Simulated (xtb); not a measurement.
**GFN2-xTB run of B2NH5F2 (SMILES [NH3+][BH2-]B(F)F)**

We compute a structure relaxation of B2NH5F2. 

The results are computed with xtb 6.7.1.

1 further run of the same task is left out (set aside as unsound or not needed).

## (1) Starting point

B2NH5F2: 10 atoms, total charge 0, spin state singlet. As SMILES, `[NH3+][BH2-]B(F)F`. All atoms were displaced at random from a relaxed shape. The run starts from this shape.

Bond lengths: N1–B2 1.694 Å, B2–B3 1.676 Å, B3–F4 1.365 Å, B3–F5 1.497 Å, N1–H6 0.976 Å, N1–H7 0.891 Å, N1–H8 1.149 Å, B2–H9 1.103 Å, B2–H10 1.090 Å. Some angles: N1–B2–B3 102.2°, B2–B3–F4 124.5°, B2–B3–F5 130.5°, F4–B3–F5 105.1°, N1–B2–H9 102.0°, N1–B2–H10 113.6°, B3–B2–H9 114.5°, B3–B2–H10 114.0°, B2–N1–H6 106.0°, B2–N1–H7 109.7°.

## (2) A geometry optimisation at GFN2-xTB

Contents of input.inp:

```
$opt
   hessian=old
$end
```

Contents of start.xyz:

```xyz
10
start
N     -0.944080    -0.556280     0.671100
B      0.461900     0.374990     0.515450
B      0.779790     0.264640    -1.125920
F     -0.031750    -0.358380    -2.029640
F      1.917400     0.808160    -1.933920
H     -1.212460    -0.485250     1.606850
H     -0.810350    -1.364260     0.319070
H     -1.732050     0.066500     0.112190
H      1.172360    -0.173910     1.156050
H      0.350220     1.397080     0.878090
```

On the command line:

```sh
$ xtb start.xyz -c 0 --uhf 0 --input input.inp -o normal -P 1 > out.txt 2> xtb.err
```

What it wrote:

```text
* xtb version 6.7.1
   ID    Z sym.   atoms
    1    7 N      1
    2    5 B      2, 3
    3    9 F      4, 5
    4    1 H      6-10

           -------------------------------------------------
          |                Calculation Setup                |
           -------------------------------------------------

          program call               : xtb start.xyz -c 0 --uhf 0 --input input.inp -o normal -P 1
          coordinate file            : start.xyz
          omp threads                :                     1

           -------------------------------------------------
          |                 G F N 2 - x T B                 |
           -------------------------------------------------

      * Hamiltonian:
        H0-scaling (s, p, d)           1.850000    2.230000    2.230000
        zeta-weighting                 0.500000
      * Dispersion:
        s8                             2.700000
        a1                             0.520000
        a2                             5.000000
        s9                             5.000000
      * Repulsion:
        kExp                           1.500000    1.000000
        rExp                           1.000000
      * Coulomb:
        alpha                          2.000000
        third order                    shell-resolved
        anisotropic                    true
        a3                             3.000000
        a5                             4.000000
        cn-shift                       1.200000
        cn-exp                         4.000000
        max-rad                        5.000000

          ...................................................
          :                      SETUP                      :
          :.................................................:
          :  # basis functions                  25          :
          :  # atomic orbitals                  25          :
          :  # shells                           15          :
          :  # electrons                        30          :
          :  max. iterations                   250          :
          :  Hamiltonian                  GFN2-xTB          :
          :  restarted?                      false          :
          :  GBSA solvation                  false          :
          :  PC potential                    false          :
          :  electronic temp.          300.0000000     K    :
          :  accuracy                    1.0000000          :
          :  -> integral cutoff          0.2500000E+02      :
          :  -> integral neglect         0.1000000E-07      :
          :  -> SCF convergence          0.1000000E-05 Eh   :
          :  -> wf. convergence          0.1000000E-03 e    :
          :  Broyden damping             0.4000000          :
          :  net charge                          0          :
          :  unpaired electrons                  0          :
          ...................................................

 iter      E             dE          RMSdq      gap      omega  full diag
   1    -17.3998674 -0.173999E+02  0.101E+01    4.58       0.0  T
   2    -17.5299292 -0.130062E+00  0.605E+00    3.35       1.0  T
   3    -17.5224846  0.744454E-02  0.339E+00    5.13       1.0  T
[... 7 lines of this table left out ...]
  11    -17.5852841 -0.127495E-08  0.167E-04    4.34     189.0  T

   *** convergence criteria satisfied after 11 iterations ***

         #    Occupation            Energy/Eh            Energy/eV
      -------------------------------------------------------------
         1        2.0000           -0.7805151             -21.2389
       ...           ...                  ...                  ...
         9        2.0000           -0.4906959             -13.3525
        10        2.0000           -0.4719049             -12.8412
        11        2.0000           -0.4481245             -12.1941
[... 8 lines of this table left out ...]
        20                          0.1479771               4.0267
       ...                                ...                  ...
        25                          0.7397200              20.1288
      -------------------------------------------------------------
                  HL-Gap            0.1595106 Eh            4.3405 eV
             Fermi-level           -0.2908096 Eh           -7.9133 eV

 SCC (total)                   0 d,  0 h,  0 min,  0.005 sec
 SCC setup                      ...        0 min,  0.000 sec (  1.640%)
 Dispersion                     ...        0 min,  0.000 sec (  0.799%)
 classical contributions        ...        0 min,  0.000 sec (  0.282%)
 integral evaluation            ...        0 min,  0.001 sec ( 13.805%)
 iterations                     ...        0 min,  0.003 sec ( 54.659%)
 molecular gradient             ...        0 min,  0.001 sec ( 25.659%)
 printout                       ...        0 min,  0.000 sec (  2.965%)

[... 3 lines left out ...]
         :: total energy             -17.438253653073 Eh    ::
[... 39 lines left out ...]
          :   energy convergence         0.5000000E-05 Eh   :
          :   grad. convergence          0.1000000E-02 Eh/α :
[... 26 lines left out ...]
 * total energy  :   -17.4382537 Eh     change       -0.1825846E-09 Eh
[... 16 lines left out ...]
 * total energy  :   -17.4801642 Eh     change       -0.4191058E-01 Eh
[... 16 lines left out ...]
 * total energy  :   -17.4880101 Eh     change       -0.7845876E-02 Eh
[... 16 lines left out ...]
 * total energy  :   -17.4888367 Eh     change       -0.8265966E-03 Eh
[... 18 lines left out ...]
 * total energy  :   -17.4890028 Eh     change       -0.1661327E-03 Eh
[... 18 lines left out ...]
 * total energy  :   -17.4890551 Eh     change       -0.5228065E-04 Eh
[... 17 lines left out ...]
 * total energy  :   -17.4891073 Eh     change       -0.5214801E-04 Eh
[... 17 lines left out ...]
 * total energy  :   -17.4891162 Eh     change       -0.8915370E-05 Eh
[... 16 lines left out ...]
 * total energy  :   -17.4891196 Eh     change       -0.3393090E-05 Eh
[... 4 lines left out ...]
   *** GEOMETRY OPTIMIZATION CONVERGED AFTER 9 ITERATIONS ***
[... 2 lines left out ...]
 total energy gain   :        -0.0508659 Eh      -31.9188 kcal/mol
[... 15 lines left out ...]
 final structure:
[... 34 lines left out ...]
          |                Final Singlepoint                |
[... 18 lines left out ...]
          :  -> SCF convergence          0.1000000E-05 Eh   :
          :  -> wf. convergence          0.1000000E-03 e    :
[... 10 lines left out ...]
   *** convergence criteria satisfied after 3 iterations ***
[... 16 lines left out ...]
 SCC (total)                   0 d,  0 h,  0 min,  0.003 sec
 SCC setup                      ...        0 min,  0.000 sec (  1.937%)
 Dispersion                     ...        0 min,  0.000 sec (  0.834%)
 classical contributions        ...        0 min,  0.000 sec (  0.332%)
 integral evaluation            ...        0 min,  0.001 sec ( 20.270%)
 iterations                     ...        0 min,  0.001 sec ( 28.714%)
 molecular gradient             ...        0 min,  0.001 sec ( 44.908%)
 printout                       ...        0 min,  0.000 sec (  2.732%)

         :::::::::::::::::::::::::::::::::::::::::::::::::::::
         ::                     SUMMARY                     ::
         :::::::::::::::::::::::::::::::::::::::::::::::::::::
         :: total energy             -17.489119577693 Eh    ::
         :: gradient norm              0.000418488323 Eh/a0 ::
         :: HOMO-LUMO gap              4.690993734205 eV    ::
         ::.................................................::
         :: SCC energy               -17.598838202577 Eh    ::
         :: -> isotropic ES            0.089834705427 Eh    ::
         :: -> anisotropic ES          0.004892510694 Eh    ::
         :: -> anisotropic XC         -0.002964068198 Eh    ::
         :: -> dispersion             -0.004091588602 Eh    ::
         :: repulsion energy           0.109718624884 Eh    ::
         :: add. restraining           0.000000000000 Eh    ::
         :: total charge              -0.000000000000 e     ::
         :::::::::::::::::::::::::::::::::::::::::::::::::::::

           -------------------------------------------------
          |                Property Printout                |
           -------------------------------------------------

    * Orbital Energies and Occupations

         #    Occupation            Energy/Eh            Energy/eV
      -------------------------------------------------------------
         1        2.0000           -0.7768797             -21.1400
       ...           ...                  ...                  ...
         3        2.0000           -0.6676605             -18.1680
         4        2.0000           -0.5801515             -15.7867
         5        2.0000           -0.5786860             -15.7468
[... 19 lines of this table left out ...]
        25                          0.5683078              15.4644
      -------------------------------------------------------------
                  HL-Gap            0.1723908 Eh            4.6910 eV
             Fermi-level           -0.2727496 Eh           -7.4219 eV

     #   Z          covCN         q      C6AA      α(0)
     1   7 N        3.383    -0.242    26.305     7.618
     2   5 B        3.618     0.061    21.080     7.507
     3   5 B        2.397     0.425    19.793     8.222
[... 6 lines of this table left out ...]
    10   1 H        0.931    -0.124     6.477     3.979

 Mol. C6AA /au·bohr⁶  :        847.385998
 Mol. C8AA /au·bohr⁸  :      18885.126764
 Mol. α(0) /au        :         44.460761

Wiberg/Mayer (AO) data.
largest (>0.10) Wiberg bond orders for each atom

 ---------------------------------------------------------------------------
     #   Z sym  total        # sym  WBO       # sym  WBO       # sym  WBO
 ---------------------------------------------------------------------------
     1   7 N    3.500 --     8 H    0.949     6 H    0.949     7 H    0.948
                             2 B    0.645
     2   5 B    3.562 --     3 B    0.990    10 H    0.945     9 H    0.944
                             1 N    0.645
     3   5 B    3.098 --     5 F    1.056     4 F    0.992     2 B    0.990
     4   9 F    1.066 --     3 B    0.992
     5   9 F    1.132 --     3 B    1.056
[... 4 lines of this table left out ...]
    10   1 H    0.985 --     2 B    0.945
 ---------------------------------------------------------------------------

Topologies differ in total number of bonds
Writing topology from bond orders to xtbtopo.mol

molecular dipole:
                 x           y           z       tot (Debye)
 q only:       -1.745      -0.767       1.493
   full:       -2.149      -1.040       1.276       6.880
molecular quadrupole (traceless):
                xx          xy          yy          xz          yz          zz
 q only:        2.619      -0.397       2.840       0.152      -1.407      -5.460
  q+dip:        1.257      -1.779       2.549      -1.087      -1.963      -3.805
   full:        2.094      -1.483       2.999      -1.054      -2.221      -5.093

           -------------------------------------------------
          |                Geometry Summary                 |
           -------------------------------------------------

      molecular mass/u    :       78.6652694
   center of mass at/Å    :        0.4227122       0.1008173      -0.8680876
  moments of inertia/u·Å² :        0.5597353E+02   0.1642567E+03   0.2136362E+03
rotational constants/cm⁻¹ :        0.3011715E+00   0.1026298E+00   0.7890814E-01

 * 8 selected distances

     #   Z          #   Z                                           value/Å
     2   5 B        3   5 B                                       1.6809683 (max)
     3   5 B        4   9 F                                       1.3545169
     3   5 B        5   9 F                                       1.3293829
     1   7 N        6   1 H                                       1.0138276 (min)
     1   7 N        7   1 H                                       1.0143425
     1   7 N        8   1 H                                       1.0141296
     2   5 B        9   1 H                                       1.1918175
     2   5 B       10   1 H                                       1.1913695

 * 4 distinct bonds (by element types)

   Z      Z             #   av. dist./Å        max./Å        min./Å
   1 H    5 B           2     1.1915935     1.1918175     1.1913695
   5 B    5 B           1     1.6809683     1.6809683     1.6809683
   1 H    7 N           3     1.0140999     1.0143425     1.0138276
   5 B    9 F           2     1.3419499     1.3545169     1.3293829

optimized geometry written to: xtbopt.xyz

           -------------------------------------------------
          | TOTAL ENERGY              -17.489119577693 Eh   |
          | GRADIENT NORM               0.000418488323 Eh/α |
          | HOMO-LUMO GAP               4.690993734205 eV   |
           -------------------------------------------------

------------------------------------------------------------------------
------------------------------------------------------------------------
 total:
 * wall-time:     0 d,  0 h,  0 min,  0.049 sec
 *  cpu-time:     0 d,  0 h,  0 min,  0.049 sec
 * ratio c/w:     1.000 speedup
 SCF:
 * wall-time:     0 d,  0 h,  0 min,  0.005 sec
 *  cpu-time:     0 d,  0 h,  0 min,  0.005 sec
 * ratio c/w:     1.000 speedup
 ANC optimizer:
 * wall-time:     0 d,  0 h,  0 min,  0.035 sec
 *  cpu-time:     0 d,  0 h,  0 min,  0.035 sec
 * ratio c/w:     1.000 speedup
```

Standard error:

```text
normal termination of xtb
```

It also wrote xtbopt.xyz:

```text
10
 energy: -17.489119577693 gnorm: 0.000418488323 xtb: 6.7.1
N           -0.96369675414837       -0.45505426553260        0.66471325086677
B            0.47184593527256        0.35057122020583        0.46103713015604
B            0.81620905743573        0.28214627621408       -1.18285640368911
F           -0.00701976482741       -0.35931895854189       -2.04629854088613
F            1.85256003663794        0.78567271948473       -1.84595246760045
H           -1.21569308064700       -0.48039113743487        1.64639654504179
H           -0.85665825085601       -1.39692740536341        0.30373081596761
H           -1.68105851777155        0.02332532434105        0.13085591132626
H            1.25449189824853       -0.22389194185503        1.15233009946393
H            0.27999944065557        1.44715816848211        0.88536365935330
```

It took 0.073 s on 1 thread of Intel Xeon at 2.70GHz, shared host.

Steps, from the record of the run:

```tsv
step	energy from the first frame kept (eV)
0	0.0000
1	-1.1404
2	-1.3539
3	-1.3764
4	-1.3810
5	-1.3824
6	-1.3838
7	-1.3840
8	-1.3841
```

After the run. Bond lengths: N1–B2 1.659 Å, B2–B3 1.681 Å, B3–F4 1.355 Å, B3–F5 1.329 Å, N1–H6 1.014 Å, N1–H7 1.014 Å, N1–H8 1.014 Å, B2–H9 1.192 Å, B2–H10 1.191 Å. Some angles: N1–B2–B3 106.1°, B2–B3–F4 121.2°, B2–B3–F5 129.2°, F4–B3–F5 109.6°, N1–B2–H9 105.2°, N1–B2–H10 105.3°, B3–B2–H9 114.4°, B3–B2–H10 114.8°, B2–N1–H6 110.3°, B2–N1–H7 108.4°.

## (3) What came out

At GFN2-xTB:

| quantity | value |
| --- | --- |
| total energy at the end | -17.48912 Eh |
| dipole moment | 6.88 D |
| HOMO energy | -9.77 eV |
| LUMO energy | -5.08 eV |
| HOMO–LUMO gap | 4.69 eV |
| dispersion energy | -10.74 kJ/mol |
| mean polarisability (D4 model) | 44.5 bohr³ |

**Reading.** At the final geometry: Bond lengths: N1–B2 1.659 Å, B2–B3 1.681 Å, B3–F4 1.355 Å, B3–F5 1.329 Å, N1–H6 1.014 Å, N1–H7 1.014 Å, N1–H8 1.014 Å, B2–H9 1.192 Å, B2–H10 1.191 Å. Some angles: N1–B2–B3 106.1°, B2–B3–F4 121.2°, B2–B3–F5 129.2°, F4–B3–F5 109.6°, N1–B2–H9 105.2°, N1–B2–H10 105.3°, B3–B2–H9 114.4°, B3–B2–H10 114.8°, B2–N1–H6 110.3°, B2–N1–H7 108.4°. The optimisation took 9 steps and changed the energy by -1.384 eV. Mulliken charges run from -0.34 on F4 to +0.42 on B3.
